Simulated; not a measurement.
**CsHfSc: a trial structure relaxed**

Aim: relax a trial structure of CsHfSc and see where it ends.

Method: DFT PBE, scalar-relativistic, plane waves, PAW.

1 further run of the same task is left out (it didn't finish).

### 1 The system as given

It takes space group Cmmm (No. 65, orthorhombic). Conventional cell: a = 5.983 Å, b = 6.018 Å, c = 5.895 Å, α = 90.00°, β = 90.00°, γ = 90.00°. Around Cs (site symmetry mmm) lie 4 Hf at 2.99 to 3.01 Å. Hf (site symmetry mmm) has 2 Sc at 2.95 Å and 4 Cs at 2.99 to 3.01 Å as nearest neighbours. Sc (site symmetry mmm) has 2 Hf at 2.95 Å as nearest neighbours.

Coordinates:

```cif
data_structure
_symmetry_space_group_name_H-M 'P 1'
_symmetry_Int_Tables_number 1
_cell_length_a 4.2430
_cell_length_b 4.2430
_cell_length_c 5.8954
_cell_angle_alpha 90.000
_cell_angle_beta 90.000
_cell_angle_gamma 90.330
_cell_volume 106.13
loop_
_atom_site_label
_atom_site_type_symbol
_atom_site_fract_x
_atom_site_fract_y
_atom_site_fract_z
_atom_site_occupancy
Cs1 Cs 0.00000 0.00000 0.00000 1
Hf1 Hf 0.50000 0.50000 0.00000 1
Sc1 Sc 0.50000 0.50000 0.50000 1
```

The cell is invented: random cell by space group and Wyckoff sites (Cmmm, No. 65). Its size is a rough estimate.

### 2 Probe: one point on a coarse mesh

input.yaml

```yaml
crystal:
  lattice:
    - [2.99160416, -3.00889671, 0.0]
    - [2.99160416, 3.00889671, 0.0]
    - [0.0, 0.0, 5.89543299]
  atoms:
    - { symbol: Cs, position: [0.0, 0.0, 0.0] }
    - { symbol: Hf, position: [0.5, 0.5, 0.0] }
    - { symbol: Sc, position: [0.5, 0.5, 0.5] }
basis:
  ecutwfc: 420
kpoints:
  mp_grid: { grid: [4, 4, 4] }
hamiltonian:
  xc: pbe
scf:
  occupations: { method: gaussian, width: 0.1 }
  lower_state_search: "off"
output:
  forces: true
  stress: true
  eigenvalues: true
```

On the command line:

```bash
dft run input.yaml --threads 1 --pin off --max-ram 2560MiB --backend cpu --events-out ev --progress --plain --runs-dir out
```

Standard output (excerpt; [...] marks lines left out):

```text
Warning: RAYON_NUM_THREADS=1 ignored (pool sized by the plan → 1); use --threads N
[...]
Pseudopotentials: kind: paw
Pseudopotential: Cs, paw, valence charge 9, recommended cutoff 420 eV (normal), Cs.paw
Pseudopotential: Hf, paw, valence charge 26, recommended cutoff 420 eV (normal), Hf.paw
Pseudopotential: Sc, paw, valence charge 11, recommended cutoff 420 eV (normal), Sc.paw
Functional definition: PBE
[...]
Crystal: 3 atoms, lattice volume = 106.135 Å³
Basis set: ecut = 420 eV, 2061 PW (Γ), exchange–correlation on 60×60×80 points (8 copies of the dense FFT grid, shifted against one another)
Bands: 28, of which v1, the nominal top of the filled ones, is band 23 counted from 1 (22 counted from 0)
Symmetry: 8 space group operations
[...]
SCF iter   8: F=-23521.973501 eV  HF=-23521.973501 eV  |F-HF|=5.15e-8  |Δ(HF+E_count)|=   2.46e-7  Δρ=1.13e-5  dr2=8.94e-8  ethr=2.17e-10  ⟨swp⟩=4.6  Hψ=2799  notcnv=0
[...]
SCF converged after 8 iterations
Free energy (F): -23521.973501 eV
[...]
E sigma→0 (E₀):  -23521.958131 eV
Entropy (-TS):   -0.030739 eV (-10.246 meV/atom)
Fermi energy:    9.023279 eV
[...]
--- Forces (eV/Å), atoms counted from 1 ---
  atom   1  Cs     0.00000000     0.00000000     0.00000000
  atom   2  Hf    -0.00000000     0.00000000     0.00000000
  atom   3  Sc     0.00000000     0.00000000     0.00000000
[...]
--- Stress (GPa, compression-positive) ---
        4.277825       0.000000       0.000000
        0.000000       3.934846       0.000000
        0.000000       0.000000      -2.186396
  P = ⅓ Tr σ = 2.0088 GPa (20.088 kbar)
--- Band table (eV; the first three rows and the last of 21) ---
[...]
```

Wall time 3.9 s (1 thread of Arm Neoverse V2, shared host); peak memory 0.4 GiB.

Read-out: pressure 2.0 GPa, largest force 0.00 eV/Å, gap on this mesh none (metal). A guess like this is first relaxed loosely on the coarse mesh.

(Continued in part 2 of 3.)
